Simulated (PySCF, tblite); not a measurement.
**C₆H₁₀GeSe: geometry, infrared bands and NMR shifts**

What infrared bands and NMR shifts should C₆H₁₀GeSe (`[GeH3][Se]/C=C1\C=CCC1`) show?

Programs: tblite 0.8.0 and PySCF 2.14.0, with density-fitted response routines of our own. Each step states its level of theory. These are calculated values for one molecule in the gas phase, unless marked as measured. Atoms count from 0, in the outputs and in this text.

### Step 1. The molecule as given

18 atoms, charge 0, multiplicity 1; geometry from: force field or distance geometry start.

Bonds of the start (Å): Ge0–Se1 2.36, Se1–C2 1.91, C2–C3 1.33, C3–C4 1.47, C4–C5 1.32, C5–C6 1.49, C6–C7 1.52, C7–C3 1.50, Ge0–H8 1.57, Ge0–H9 1.54, Ge0–H10 1.52, C2–H11 1.07, C4–H12 1.09, C5–H13 1.08, C6–H14 1.12, C6–H15 1.10, C7–H16 1.11, C7–H17 1.08.

### Step 2. Optimising the geometry with GFN2-xTB

Job settings and geometry (Å):

```
{"job": {"kind": "relax", "xc": "GFN2-xTB", "basis": "xTB"}, "charge": 0, "multiplicity": 1}
Ge     4.140200     0.022800    -0.222900
Se     2.033600    -1.032700    -0.327500
C      0.710100     0.225400     0.239600
C     -0.511600     0.127700    -0.278900
C     -1.001600    -0.880100    -1.234300
C     -2.308200    -1.000600    -1.066800
C     -2.782800    -0.104600     0.018200
C     -1.713400     0.980000     0.002500
H      3.989700     1.426100     0.465300
H      4.609500     0.280600    -1.669900
H      5.199500    -0.771500     0.523800
H      0.959000     0.989700     0.942000
H     -0.370900    -1.402100    -1.954500
H     -2.975300    -1.653500    -1.617200
H     -2.654700    -0.604700     1.015600
H     -3.800700     0.283500    -0.109400
H     -1.891800     1.573500    -0.920900
H     -1.639500     1.546900     0.919000
```

Started as:

```sh
> OMP_NUM_THREADS=1 python probes_run.py task.json out
```

This one command runs all jobs of the session in turn.

The log of the run:

```text
step      E/eV     max force
  0    -626.07435    1.156
  1    -626.14649    0.681
  2    -626.19985    0.790
  3    -626.24463    0.578
  4    -626.27308    0.409
  5    -626.29129    0.312
  6    -626.30550    0.288
  7    -626.31716    0.331
  8    -626.32970    0.356
  9    -626.34082    0.269
 10    -626.35083    0.245
 11    -626.35994    0.230
 12    -626.36885    0.311
 13    -626.37958    0.267
 14    -626.39095    0.296
 15    -626.40042    0.298
 16    -626.40871    0.226
 17    -626.41762    0.208
 18    -626.42646    0.241
 19    -626.43546    0.279
 20    -626.44505    0.287
 21    -626.45489    0.250
 22    -626.46349    0.202
 23    -626.46991    0.186
 24    -626.47491    0.190
 25    -626.48003    0.210
 26    -626.48598    0.195
 27    -626.49264    0.209
 28    -626.49939    0.244
 29    -626.50612    0.250
 30    -626.51359    0.242
 31    -626.51896    0.376
 32    -626.52950    0.267
 33    -626.53942    0.176
 34    -626.54905    0.159
 35    -626.55284    0.134
 36    -626.55647    0.131
 37    -626.55968    0.155
 38    -626.56424    0.206
 39    -626.56925    0.217
 40    -626.57337    0.192
 41    -626.57631    0.135
 42    -626.57822    0.133
 43    -626.58000    0.109
 44    -626.58130    0.096
 45    -626.58270    0.120
 46    -626.58410    0.116
 47    -626.58556    0.104
 48    -626.58661    0.070
 49    -626.58719    0.063
 50    -626.58753    0.062
 51    -626.58778    0.046
 52    -626.58798    0.029
 53    -626.58815    0.030
 54    -626.58828    0.021
 55    -626.58838    0.025
 56    -626.58849    0.025
 57    -626.58859    0.035
 58    -626.58872    0.031
 59    -626.58883    0.026
 60    -626.58891    0.018
 61    -626.58895    0.017
 62    -626.58900    0.017
 63    -626.58904    0.019
 64    -626.58908    0.015
 65    -626.58911    0.010
 66    -626.58913    0.009
```

Hardware: 1 thread of Intel Xeon at 2.50GHz, shared host.

The steps of the relaxation: (not every step is listed)

```
step  energy from step 0 (eV)  largest force (eV/Å)
   0                   0.0000                1.1556
   1                  -0.0721                0.6813
   2                  -0.1255                0.7896
   3                  -0.1703                0.5776
   4                  -0.1987                0.4085
   5                  -0.2169                0.3122
   6                  -0.2312                0.2881
   7                  -0.2428                0.3307
   8                  -0.2554                0.3556
  13                  -0.3052                0.2669
  18                  -0.3521                0.2408
  23                  -0.3956                0.1857
  28                  -0.4250                0.2436
  33                  -0.4651                0.1756
  38                  -0.4899                0.2059
  43                  -0.5057                0.1094
  48                  -0.5123                0.0700
  53                  -0.5138                0.0302
  58                  -0.5144                0.0308
  61                  -0.5146                0.0170
  62                  -0.5147                0.0175
  63                  -0.5147                0.0188
  64                  -0.5147                0.0150
  65                  -0.5148                0.0100
  66                  -0.5148                0.0091
```

Distances of close pairs at the start and the end, largest changes first:

```
   bond  before (Å)  after (Å)  change (Å)
 Ge0–H8       1.570      1.505      -0.065
Ge0–Se1       2.359      2.318      -0.040
 Ge0–H9       1.543      1.504      -0.039
 C6–H14       1.123      1.093      -0.030
  C3–C4       1.473      1.446      -0.027
 C7–H16       1.112      1.091      -0.021
Ge0–H10       1.520      1.502      -0.018
  C6–C7       1.523      1.539      +0.016
```

The end geometry stands in the next job.

### Step 3. Harmonic vibrations with GFN2-xTB

Job settings and geometry (Å):

```
{"job": {"kind": "ir", "xc": "GFN2-xTB", "basis": "xTB"}, "charge": 0, "multiplicity": 1}
Ge     4.052237     0.243090    -0.271903
Se     2.219113    -1.066534    -0.818771
C      0.863160     0.102093    -0.150720
C     -0.445545    -0.107226    -0.301260
C     -1.089843    -1.204460    -0.987238
C     -2.416450    -1.091521    -0.936044
C     -2.849680     0.126939    -0.182224
C     -1.530195     0.801104     0.233448
H      3.590262     1.407819     0.562385
H      4.751860     0.790903    -1.485382
H      5.071648    -0.529750     0.514905
H      1.237268     0.964975     0.385730
H     -0.524487    -1.988406    -1.463793
H     -3.132234    -1.770062    -1.366729
H     -3.457358    -0.149782     0.682625
H     -3.460563     0.778037    -0.811602
H     -1.437429     1.799308    -0.196507
H     -1.450522     0.899789     1.316662
```

The log of the run:

```text
mode    cm-1     km/mol
  1     -36.7      0.05
  2      25.7      0.04
  3      68.6      0.03
  4      76.6      0.07
  5     141.5      1.87
  6     171.9      0.16
  7     268.4      6.85
  8     273.9      0.75
  9     298.8      1.71
 10     457.6     48.91
 11     473.4     42.43
 12     510.6      2.27
 13     627.8     23.05
 14     677.3     27.94
 15     710.8     25.99
 16     745.7     75.72
 17     753.0    737.81
 18     787.6      5.73
 19     819.9    142.62
 20     833.1      6.22
 21     846.7    155.90
 22     878.4      0.15
 23     907.9      5.24
 24     983.9     13.29
 25     999.1      0.94
 26    1055.5      9.58
 27    1106.7      2.52
 28    1122.2      0.10
 29    1141.9     31.30
 30    1187.0      0.00
 31    1232.2     18.26
 32    1252.3      5.63
 33    1295.3      1.15
 34    1324.1      0.39
 35    1452.7      0.88
 36    1475.3      6.43
 37    1628.4      1.45
 38    1649.4     20.40
 39    1891.2    156.84
 40    1987.5    459.82
 41    2001.8    442.20
 42    2946.2     13.23
 43    2974.2     46.38
 44    2975.8     44.23
 45    2993.6     27.16
 46    3012.5     21.14
 47    3099.8     27.80
 48    3123.6     35.87
```

The strongest bands and the atoms that carry them (share of the mass-weighted mode):

```
cm⁻¹  km/mol                       atoms
 458    48.9           H9 47 %, H10 41 %
 746    75.7   C5 36 %, C4 18 %, C6 14 %
 753   737.8  H8 36 %, H10 27 %, H9 24 %
 820   142.6  H8 55 %, H10 23 %, H9 20 %
 847   155.9           H9 48 %, H10 42 %
1891   156.8  H8 47 %, H9 30 %, H10 23 %
1988   459.8            H9 66 %, H8 30 %
2002   442.2           H10 74 %, H8 21 %
```

### Step 4. NMR shieldings: PBE0/pcSseg-1

Same as in step 3 but for these lines:

```diff
@@ -1,2 +1,2 @@
-{"job": {"kind": "ir", "xc": "GFN2-xTB", "basis": "xTB"}, "charge": 0, "multiplicity": 1}
+{"job": {"kind": "nmr", "xc": "PBE0", "basis": "pcSseg-1"}, "charge": 0, "multiplicity": 1}
 Ge     4.052237     0.243090    -0.271903
```

Level: GIAO PBE0/pcSseg-1 NMR shielding, non-relativistic, gas phase.

The log of the run:

```text
coarse grid: 70552 points
cycle   1  E = -4711.7708874265  dE = -5.588e-01  |g| = 1.110e+00  |ddm| = 4.317e+00
cycle   2  E = -4711.7424855062  dE =  2.840e-02  |g| = 9.979e-01  |ddm| = 1.189e+00
cycle   3  E = -4711.8447938189  dE = -1.023e-01  |g| = 2.021e-01  |ddm| = 8.854e-01
cycle   4  E = -4711.8517648808  dE = -6.971e-03  |g| = 7.857e-02  |ddm| = 2.858e-01
cycle   5  E = -4711.8532082631  dE = -1.443e-03  |g| = 1.823e-02  |ddm| = 8.528e-02
cycle   6  E = -4711.8532707437  dE = -6.248e-05  |g| = 3.381e-03  |ddm| = 1.553e-02
cycle   7  E = -4711.8532728735  dE = -2.130e-06  |g| = 1.786e-03  |ddm| = 5.217e-03
final grid: 147080 points
cycle   8  E = -4711.8532594090  dE =  1.933e-06  |g| = 3.193e-03  |ddm| = 5.352e-03
cycle   9  E = -4711.8532514805  dE =  7.928e-06  |g| = 6.212e-03  |ddm| = 9.643e-03
cycle  10  E = -4711.8532621673  dE = -1.069e-05  |g| = 4.597e-04  |ddm| = 6.412e-03
cycle  11  E = -4711.8532622150  dE = -4.770e-08  |g| = 3.175e-05  |ddm| = 4.216e-04
cycle  12  E = -4711.8532622153  dE = -3.383e-10  |g| = 8.622e-06  |ddm| = 5.469e-05
converged SCF energy = -4711.8532622153

GIAO shielding tensors (ppm)
atom      isotropic    diamagn.    paramagn.     s11        s22        s33       span
  0 Ge    1484.372    2753.742   -1269.369   1376.723   1394.414   1681.980    305.257
  1 Se    1960.257    2999.619   -1039.362   1458.169   1828.026   2594.577   1136.408
  2 C       64.915     254.946    -190.031    -11.530     87.371    118.904    130.433
  3 C       31.365     257.298    -225.932    -69.076     46.527    116.645    185.721
  4 C       48.793     249.859    -201.066    -53.995     57.041    143.333    197.328
  5 C       39.005     256.681    -217.675    -64.950     42.822    139.144    204.093
  6 C      150.122     250.668    -100.545    129.805    152.439    168.124     38.319
  7 C      154.340     245.179     -90.839    131.216    153.629    178.176     46.960
  8 H       27.381      28.668      -1.287     20.327     23.630     38.185     17.858
  9 H       26.994      27.626      -0.632     19.344     22.024     39.614     20.270
 10 H       27.058      27.668      -0.610     19.533     21.990     39.651     20.118
 11 H       26.333      35.020      -8.687     19.870     25.531     33.600     13.730
 12 H       25.155      31.876      -6.721     22.159     22.520     30.786      8.627
 13 H       25.294      30.508      -5.214     24.053     24.695     27.133      3.081
 14 H       29.012      28.817       0.195     24.451     27.146     35.438     10.987
 15 H       29.028      28.518       0.509     24.461     27.179     35.442     10.981
 16 H       29.066      30.260      -1.194     23.685     29.477     34.036     10.351
 17 H       29.067      30.531      -1.464     23.742     29.464     33.996     10.253
```

Wall time 2.8 min (1 thread of Intel Xeon at 2.50GHz, shared host); peak memory 1.1 GiB.

Shifts follow as δ = σ(reference) − σ, with reference shieldings (ppm) from runs at the same level and on the same kind of geometry: 1H TMS 31.72, 13C TMS 186.9, 77Se Me2Se 1758, 73Ge GeMe4 1331. The references are single molecules in the gas phase. Atoms listed in one row are averaged.

```
      atoms                           environment  σ (ppm)  δ (ppm)
         C3       fully substituted alkene carbon     31.4    155.6
         C5                             alkene CH     39.0    147.9
         C4                             alkene CH     48.8    138.1
         C2                             alkene CH     64.9    122.0
         C6                       allylic sp3 CH2    150.1     36.8
         C7                       allylic sp3 CH2    154.3     32.6
        H12              hydrogen on an alkene CH    25.16     6.56
        H13              hydrogen on an alkene CH    25.29     6.42
        H11              hydrogen on an alkene CH    26.33     5.38
H8, H9, H10  hydrogen on a germanium bonded to Se    27.14     4.57
   H14, H15        hydrogen on an allylic sp3 CH2    29.02     2.70
   H16, H17        hydrogen on an allylic sp3 CH2    29.07     2.65
        Ge0           germanium bonded to Se, 3 H     1484     -153
        Se1              selenium bonded to C, Ge     1960     -202
```

The run also stored atomic charges by several schemes (e):

```
atoms  Mulliken    IAO  Hirshfeld  ESP fit
  Ge0      0.27   0.39       0.27     0.41
  Se1     -0.23  -0.03      -0.03    -0.13
   C2     -0.16  -0.32      -0.10    -0.71
   C3     -0.29   0.00      -0.02     0.61
   C4      0.01  -0.17      -0.06    -0.49
   C5     -0.14  -0.14      -0.03    -0.06
   C6     -0.17  -0.27      -0.07    -0.07
   C7     -0.10  -0.27      -0.06    -0.26
```

Mayer bond orders: Ge0–Se1 0.97, Se1–C2 1.05, C2–C3 1.74, C3–C4 1.10, C4–C5 1.78, C5–C6 1.06, C6–C7 1.02, C7–C3 1.04.

Ring of atoms C3, C4, C5, C6, C7: NICS(0) -0.6, NICS(1) -3.1, NICS(1)zz -2.6 ppm (means of both faces).

### Step 5. What came out

```
                                                              quantity                                       value
                             strongest single infrared mode (GFN2-xTB)                        753 cm⁻¹, 738 km/mol
                                          zero-point energy (GFN2-xTB)                               81.9 kcal/mol
                                13C shifts against TMS (PBE0/pcSseg-1)  155.6, 147.9, 138.1, 122.0, 36.8, 32.6 ppm
1H shifts against TMS (PBE0/pcSseg-1, means over atoms taken as alike)      6.56, 6.42, 5.38, 4.57, 2.70, 2.65 ppm
                             73Ge shifts against GeMe4 (PBE0/pcSseg-1)                                    -153 ppm
                             77Se shifts against Me2Se (PBE0/pcSseg-1)                                    -202 ppm
```

What this shows: The optimisation took 66 steps and gained 0.515 eV; among the close pairs (by a distance rule), Ge0–H8 changed most, from 1.570 to 1.505 Å. The lowest mode is imaginary (37i cm⁻¹), so the xTB geometry is not a minimum. The strongest single mode, at 753 cm⁻¹, has its largest shares on H8, H10 and H9 (the list is cut at 3 atoms). GFN2-xTB is a fitted tight-binding method: band positions and strengths are rough. Its intensities can rank the bands wrongly. At PBE0/pcSseg-1: Shielding is most anisotropic at Se1 (span 1136 ppm, paramagnetic term -1039 ppm). Spin-orbit coupling is left out, which matters for shieldings and couplings at and beside the heavy atoms.
